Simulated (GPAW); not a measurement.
Write an ASE script for GPAW 26.7.0 that does the following.

```yaml
Task: relaxation of cell and atoms
Functional: LDA
Potentials_or_basis: the program's PAW data sets (release 1.2.1) made for this functional
Cutoff: 600 eV
Basis: pw
k_mesh: 7 × 7 × 6
Occupations: fermi-dirac, width 0.05 eV
Spin: no spin polarisation
Maxiter: 150
Optimizer: BFGS
Fmax: 0.02 eV/Å
Max_steps: 60
Convergence: density=1e-05 forces=0.0001
```

SiSe:

```
CELL_PARAMETERS angstrom
3.59520 0.00000 0.00000
-1.79760 3.11353 0.00000
0.00000 0.00000 3.59873
ATOMIC_POSITIONS crystal
Si 0.66667 0.33333 0.50000
Se 0.00000 0.00000 0.00000
```

The cell was built by a generator and needn't be a form met in nature.

These files were run (other wordings do the same):

run.py

```python
from ase import Atoms
from ase.filters import FrechetCellFilter
from ase.io import write
from ase.optimize import BFGS
from gpaw import GPAW, PW

atoms = Atoms(['Si', 'Se'],
              cell=[[3.5951980377, 0.0, 0.0],
                    [-1.7975990189, 3.1135328323, 0.0],
                    [0.0, 0.0, 3.59873]],
              scaled_positions=[[0.66667, 0.33333, 0.5],
                                [0.0000033333, -0.0000033333, 0.0]],
              pbc=True)

calc = GPAW(mode=PW(600),
            xc='LDA',
            kpts={'size': (7, 7, 6), 'gamma': True},
            occupations={'name': 'fermi-dirac', 'width': 0.05},
            nbands=13,
            convergence={'density': 1e-05, 'forces': 0.0001},
            maxiter=150,
            txt='gpaw.txt')
atoms.calc = calc
opt = BFGS(FrechetCellFilter(atoms), trajectory='relax.traj', logfile='-')
done = opt.run(fmax=0.02, steps=60)
calc.write('gs.gpw')
write('result.traj', atoms)
print('Converged:', done)
print('Cell:', atoms.cell.cellpar().round(4))
print('Volume:', round(atoms.get_volume(), 4))
print(atoms.get_scaled_positions().round(5))
```

Potentials or basis: the program's PAW data sets (release 1.2.1) made for this functional, pw.

Launch:

```console
$ OMP_NUM_THREADS=1 python run.py
```

Results of the run:

* Relaxed volume: 18.73 Å³/atom
* Relaxed cell: a = 3.489 Å, b = 3.489 Å, c = 3.554 Å, α = 90.00°, β = 90.00°, γ = 120.00°
* Space group after relaxing (to 0.05 Å): P-6m2 (No. 187)
* Energy gained by relaxing: 20.3 meV/atom
* Ionic steps: 7
* Pressure after relaxing: -0.1 GPa
* Band gap on the k mesh: none (metal or under the smearing width)

Caveat: the real-space grid changes only in steps as the cell moves.

Run time: 79 s on 1 thread of Arm Neoverse V2 (shared host), peak memory 0.27 GiB.
